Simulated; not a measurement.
# GaH₄+ (quintet): inputs that go wrong, part 2 of 2

Gaussian basis; the settings change from run to run.

## Step 3: Input 2

in.yaml reads:

```yaml
crystal:
  periodic: [false, false, false]
  atoms:
    - {symbol: Ga, position_ang: [0.000000, 0.000000, 0.000000]}
    - {symbol: H, position_ang: [0.652504, 0.664105, 1.353869]}
    - {symbol: H, position_ang: [-0.662515, -0.654094, 1.353881]}
    - {symbol: H, position_ang: [-0.654085, 0.652495, -1.358743]}
    - {symbol: H, position_ang: [0.664096, -0.662506, -1.349007]}
basis:
  gaussian: {orbitals: cc-pVDZ}
total_charge: 1
magnetization: {spin_polarized: false, initial_magnetization: 4}
correlation: {method: ccsd(t), electrons: outside_noble_gas, diis_vectors: 2}
accuracy: high
```

Command:

```console
$ dft run in.yaml --threads 1 --pin off --events-out ev --progress --plain --max-ram 2393MiB
```

Output:

```text
Error: YAML parse error: error: line 13 column 23: unknown variant `ccsd(t)`, expected one of mp2, rpa, ccsd, ccsd_t, bccd, bccd_t, ccsdt, ccsdt_q, ccsdt_q_b, ccsdtq, fci, sc_nevpt2, fic_nevpt4_sd, fic_mrcisd_q, fic_mrcisd_q_relaxed
  --> <input>:13:23
   |
11 | total_charge: 1
12 | magnetization: {spin_polarized: false, initial_magnetization: 4}
13 | correlation: {method: ccsd(t), electrons: outside_noble_gas, diis_vectors: 2}
   |                       ^ unknown variant `ccsd(t)`, expected one of mp2, rpa, ccsd, ccsd_t, bccd, bccd_t, ccsdt, ccsdt_q, ccsdt_q_b, ccsdtq, fci, sc_nevpt2, fic_nevpt4_sd, fic_mrcisd_q, fic_mrcisd_q_relaxed
14 | accuracy: high
   |
```

Run time: 0.03 s. Hardware: 1 thread of Arm Neoverse V1, shared host.

Diagnosis: The run was refused. The method's name isn't one that the program knows. Fix: name one from the list in the message.

## Step 4: How the runs ended

What follows sums up all 2 parts.

```csv
input,level,ended,cause,time
1,BCCD(T) on ROHF/STO-3G,not converged,"not converged in 300 cycles: update norm 1.085e-6, energy change 1.129e-6 eV",2.1 s
2,'ccsd(t)'/cc-pVDZ,refused,the method's name isn't one that the program knows,0.03 s
```

1 not converged, 1 refused.
